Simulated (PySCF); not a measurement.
**C2H2F2Si (SMILES C#C[SiH](F)F): levels of theory compared**

We compute a comparison of 4 runs (MP2/cc-pVDZ, MP2/cc-pV(D+d)Z, MP2/cc-pVTZ, MP2/cc-pV(T+d)Z) of C2H2F2Si. Input form: a Python script.

Program for the calculation: PySCF 2.14.0.

### 1 Starting point

C2H2F2Si has 7 atoms, charge 0, and is taken as a singlet. As SMILES, `C#C[SiH](F)F`. The shape is that of a PBE0-D4/def2-TZVP optimisation.

Bond lengths: C1–C2 1.205 Å, C2–Si3 1.807 Å, Si3–F4 1.582 Å, Si3–F5 1.582 Å, C1–H6 1.067 Å, Si3–H7 1.469 Å. Angles: C1–C2–Si3 177.5°, C2–Si3–F4 109.1°, C2–Si3–F5 109.1°, F4–Si3–F5 107.6°, C2–C1–H6 179.6°, C2–Si3–H7 112.9°, F4–Si3–H7 109.0°, F5–Si3–H7 109.0°.

### 2 The energy at MP2/cc-pVDZ (run 1)

File input.py:

```python
from pyscf import gto, scf, mp

mol = gto.Mole()
mol.atom = '''
C      0.035527     1.735713     3.273951
C     -0.004157     0.665751     1.264227
Si     0.082770    -0.949965    -1.743839
F     -1.559969    -3.440813    -1.565449
F     -1.152355     0.798220    -3.830475
H      0.057070     2.683978     5.052561
H      2.656955    -1.621385    -2.537335
'''
mol.charge = 0
mol.max_memory = 1860
mol.unit = 'bohr'
mol.verbose = 4
mol.basis = 'cc-pvdz'
mol.build()

hf = scf.RHF(mol)
hf.conv_tol = 1e-10
hf.kernel()
if not hf.converged:
    hf = hf.newton().run(hf.mo_coeff, hf.mo_occ)

pt = mp.MP2(hf, frozen=9).run()
energy = pt.e_tot
print(f'total energy: {energy:.8f} hartree')
```

On the command line:

```sh
$ OMP_NUM_THREADS=1 python input.py
```

The log of the run:

```text
PySCF version 2.14.0

[... 65 lines left out ...]
converged SCF energy = -564.783469237734
[... 1 line left out ...]
******** <class 'pyscf.mp.mp2.RMP2'> ********
nocc = 14, nmo = 75
frozen orbitals 9
E(RMP2) = -565.493782477418  E_corr = -0.710313239683718
E(SCS-RMP2) = -565.474657079158  E_corr = -0.691187841423451
E_corr(same-spin) = -0.185986207150397
E_corr(oppo-spin) = -0.524327032533321
total energy: -565.49378248 hartree
```

Run time: 2 s. Hardware: 1 thread of Arm Neoverse V1, shared host; peak memory 0.19 GiB.

### 3 A single-point energy at MP2/cc-pV(D+d)Z (run 2)

File run.py:

```python
from pyscf import gto, scf, mp

mol = gto.Mole()
mol.atom = [
    ('C', (0.018800, 0.918500, 1.732500)),
    ('C', (-0.002200, 0.352300, 0.669000)),
    ('Si', (0.043800, -0.502700, -0.922800)),
    ('F', (-0.825500, -1.820800, -0.828400)),
    ('F', (-0.609800, 0.422400, -2.027000)),
    ('H', (0.030200, 1.420300, 2.673700)),
    ('H', (1.406000, -0.858000, -1.342700)),
]
mol.verbose = 4
mol.max_memory = 1860
mol.basis = 'cc-pv(d+d)z'
mol.build()

mf = scf.RHF(mol)
mf.conv_tol = 1e-10
mf.kernel()
if not mf.converged:
    mf = mf.newton().run(mf.mo_coeff, mf.mo_occ)

pt = mp.MP2(mf, frozen=9).run()
e_tot = pt.e_tot
print('E(%s) = %.9f' % ('MP2', e_tot))
```

On the command line:

```sh
$ OMP_NUM_THREADS=1 python run.py
```

The log of the run:

```text
PySCF version 2.14.0

[... 65 lines left out ...]
converged SCF energy = -564.801420682976
[... 1 line left out ...]
******** <class 'pyscf.mp.mp2.RMP2'> ********
nocc = 14, nmo = 80
frozen orbitals 9
E(RMP2) = -565.512731662314  E_corr = -0.71131097933857
E(SCS-RMP2) = -565.493553548677  E_corr = -0.692132865701977
E_corr(same-spin) = -0.186277280197278
E_corr(oppo-spin) = -0.525033699141292
E(MP2) = -565.512731662
```

Run time: 2.4 s. Hardware: 1 thread of Arm Neoverse V1, shared host; peak memory 0.21 GiB.

Run 3 isn't shown in full; the table further down has it.

### 4 A single-point energy at MP2/cc-pV(T+d)Z (run 4)

File run.py:

```python
from pyscf import gto, scf, mp

system = gto.M(
    atom='''
C      0.018800     0.918500     1.732500
C     -0.002200     0.352300     0.669000
Si     0.043800    -0.502700    -0.922800
F     -0.825500    -1.820800    -0.828400
F     -0.609800     0.422400    -2.027000
H      0.030200     1.420300     2.673700
H      1.406000    -0.858000    -1.342700
''',
    basis='cc-pv(t+d)z',
    verbose=3,
    charge=0,
    spin=0,
    max_memory=1860,
)

mf = scf.RHF(system)
mf.conv_tol = 1e-10
mf.kernel()
if not mf.converged:
    mf = mf.newton().run(mf.mo_coeff, mf.mo_occ)

pt = mp.MP2(mf, frozen=9).run()
etot = pt.e_tot
print('E(%s) = %.9f' % ('MP2', etot))
```

On the command line:

```sh
$ OMP_NUM_THREADS=1 python run.py
```

The log of the run:

```text
converged SCF energy = -564.924871721307
E(RMP2) = -565.837992255543  E_corr = -0.913120534235951
E(SCS-RMP2) = -565.821328674079  E_corr = -0.896456952771649
E(MP2) = -565.837992256
```

Wall time 24 s (1 thread of Arm Neoverse V1, shared host); peak memory 1.6 GiB.

### 5 All runs side by side

| run | level | energy (Eh) | dipole moment (D) of the reference | HOMO energy (eV) | LUMO energy (eV) | wall time |
| --- | --- | --- | --- | --- | --- | --- |
| 1 | MP2/cc-pVDZ | -565.493782 | 2.61 | -11.70 | 3.19 | 2 s |
| 2 | MP2/cc-pV(D+d)Z | -565.512732 | 2.60 | -11.70 | 3.16 | 2.4 s |
| 3 | MP2/cc-pVTZ | -565.830203 | 2.40 | -11.71 | 2.98 | 21 s |
| 4 | MP2/cc-pV(T+d)Z | -565.837992 | 2.39 | -11.71 | 2.97 | 24 s |

Convergence of the total energy of singlet C2H2F2Si with the basis set, against the last point:

| basis set | from the last (mEh) | wall time |
| --- | --- | --- |
| cc-pVDZ | +344.210 | 2 s |
| cc-pV(D+d)Z | +325.261 | 2.4 s |
| cc-pVTZ | +7.789 | 21 s |
| cc-pV(T+d)Z | +0.000 | 24 s |

Convergence of the dipole moment (Hartree–Fock density) of singlet C2H2F2Si with the basis set, against the last point:

| basis set | from the last (D) | wall time |
| --- | --- | --- |
| cc-pVDZ | +0.2199 | 2 s |
| cc-pV(D+d)Z | +0.2052 | 2.4 s |
| cc-pVTZ | +0.0030 | 21 s |
| cc-pV(T+d)Z | +0.0000 | 24 s |

### 6 Results

| quantity | value |
| --- | --- |
| run 4: total energy | -565.83799 Eh |
| run 4: dipole moment (Hartree–Fock density) | 2.39 D |
| run 4: HOMO energy (Hartree–Fock orbitals) | -11.71 eV |
| run 4: LUMO energy (Hartree–Fock orbitals) | 2.97 eV |
| run 4: HOMO–LUMO gap (Hartree–Fock orbitals) | 14.68 eV |
| run 4: correlation energy (9 core orbitals frozen) | -913.1 mEh |

Over the runs the total energy spans 9.366 eV. All runs together took 49 s, the longest 24 s.
